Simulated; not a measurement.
Predict the output of the script below (unnamed code's Python interface).

`ch4f2ssi_freq.py`:
```python
from dataclasses import dataclass

import dft as az
from ase import Atoms
from ase.thermochemistry import IdealGasThermo
import numpy as np


@dataclass
class Settings:
    basis: str = "def2-SVP"
    functional: str = "pbe0"


cfg = Settings()

geometry_ang = [
    ("C", (-0.7032, -0.9336, -0.2833)),
    ("Si", (0.7078, 0.2138, -0.1796)),
    ("F", (1.6779, -0.3432, 0.9256)),
    ("F", (1.5329, 0.2806, -1.5962)),
    ("S", (0.1035, 2.1781, 0.3654)),
    ("H", (-0.4572, -1.8894, -0.5753)),
    ("H", (-1.2574, -0.9499, 0.663)),
    ("H", (-1.4245, -0.5184, -1.0549)),
    ("H", (-0.0912, 1.9158, 1.718)),
]
molecule = az.Crystal.molecule()
for symbol, xyz in geometry_ang:
    molecule = molecule.atom(symbol, xyz)

base = molecule.calculation().basis(gaussian=cfg.basis).functional(cfg.functional)
symbols = [site.symbol for site in molecule.cartesian_sites]
start = np.array([site.position_ang for site in molecule.cartesian_sites], dtype=float)
data = base.relax(force_tolerance=0.003, max_steps=100).run(threads=1, pin="off").report
end = np.array(data["positions_ang"])

print("bond        before    after (A)")
for i, j in [(0, 1), (0, 5), (0, 6), (0, 7), (1, 2), (1, 3), (1, 4), (4, 8)]:
    d0, d1 = (np.linalg.norm(xyz[i] - xyz[j]) for xyz in (start, end))
    print(f"{symbols[i]}{i}-{symbols[j]}{j}".ljust(10), f"{d0:8.4f} {d1:8.4f}")
for i, j, k in [(1, 0, 5), (1, 0, 6), (1, 0, 7), (5, 0, 6), (5, 0, 7), (6, 0, 7), (0, 1, 2), (0, 1, 3)]:
    u, v = end[i] - end[j], end[k] - end[j]
    print(f"angle {symbols[i]}{i}-{symbols[j]}{j}-{symbols[k]}{k}: {np.degrees(np.arccos(np.clip(u @ v / np.linalg.norm(u) / np.linalg.norm(v), -1, 1))):.2f} deg")

minimum = az.Crystal.molecule()
for symbol, xyz in zip(symbols, end):
    minimum = minimum.atom(symbol, xyz.tolist())
vibrating = (
    minimum.calculation()
    .basis(gaussian=cfg.basis)
    .functional(cfg.functional)
    .phonons(temperatures=(298.15, 498.15, 100))
)
vib = vibrating.run(threads=1, pin="off").report["vibrations"]
sums = vib["harmonic_sums"]
modes = [m["omega_inv_cm"] for m in sums["modes_at_gamma"] if m["rigid_motion"] == "no"]
for number, w in enumerate(modes, start=1):
    print(f"mode {number:2d} {w:9.1f} 1/cm {w / 8065.544 * 1000:8.2f} meV")
print("imaginary modes:", sum(w < 0 for w in modes), " zero-point energy:", round(sums["zero_point_energy_ev"], 4), "eV")
gas = IdealGasThermo(vib_energies=[w / 8065.544 for w in modes if w > 0], geometry="linear" if len(modes) == 3 * len(symbols) - 5 else "nonlinear",
                     atoms=Atoms(symbols, positions=end), symmetrynumber=1, spin=0.0)
print(f"H(298 K) - E = {gas.get_enthalpy(298.15, verbose=False):.4f} eV")
print(f"S(298 K, 1 bar) = {96485.33 * gas.get_entropy(298.15, 1e5, verbose=False):.1f} J/(mol K) with symmetry number 1")
```

```console
$ python ch4f2ssi_freq.py
bond        before    after (A)
C0-Si1       1.8216   1.8448
C0-H5        1.0292   1.1011
C0-H6        1.0968   1.1006
C0-H7        1.1349   1.0998
Si1-F2       1.5725   1.6163
Si1-F3       1.6407   1.6134
Si1-S4       2.1262   2.1230
S4-H8        1.3915   1.3519
angle Si1-C0-H5: 110.08 deg
angle Si1-C0-H6: 110.97 deg
angle Si1-C0-H7: 110.61 deg
angle H5-C0-H6: 108.06 deg
angle H5-C0-H7: 108.72 deg
angle H6-C0-H7: 108.33 deg
angle C0-Si1-F2: 108.38 deg
angle C0-Si1-F3: 110.56 deg
mode  1     111.8 1/cm    13.87 meV
mode  2     138.1 1/cm    17.13 meV
mode  3     180.1 1/cm    22.33 meV
mode  4     203.4 1/cm    25.22 meV
mode  5     236.7 1/cm    29.34 meV
mode  6     289.4 1/cm    35.88 meV
mode  7     321.8 1/cm    39.90 meV
mode  8     512.2 1/cm    63.51 meV
mode  9     697.1 1/cm    86.43 meV
mode 10     756.7 1/cm    93.82 meV
mode 11     782.1 1/cm    96.97 meV
mode 12     802.9 1/cm    99.54 meV
mode 13     903.3 1/cm   112.00 meV
mode 14     974.3 1/cm   120.79 meV
mode 15    1278.0 1/cm   158.45 meV
mode 16    1419.9 1/cm   176.04 meV
mode 17    1421.9 1/cm   176.29 meV
mode 18    2712.7 1/cm   336.33 meV
mode 19    3067.2 1/cm   380.28 meV
mode 20    3173.2 1/cm   393.43 meV
mode 21    3182.7 1/cm   394.60 meV
imaginary modes: 0  zero-point energy: 1.4361 eV
H(298 K) - E = 1.6629 eV
S(298 K, 1 bar) = 353.3 J/(mol K) with symmetry number 1
```

Caveats:
- The frequencies are harmonic and unscaled, in a modest basis. The result belongs to the one conformer reached from this start, and soft torsions count as harmonic oscillators.
- The entropy takes a symmetry number of 1; a symmetric molecule's is lower by R ln(sigma).
- Finished in 3.4 min on 1 thread of Intel(R) Xeon(R) Platinum 8488C (Sapphire Rapids) (shared host), peak memory 0.33 GiB.

(Lines on the test bed's own set-up are left out of the output.)
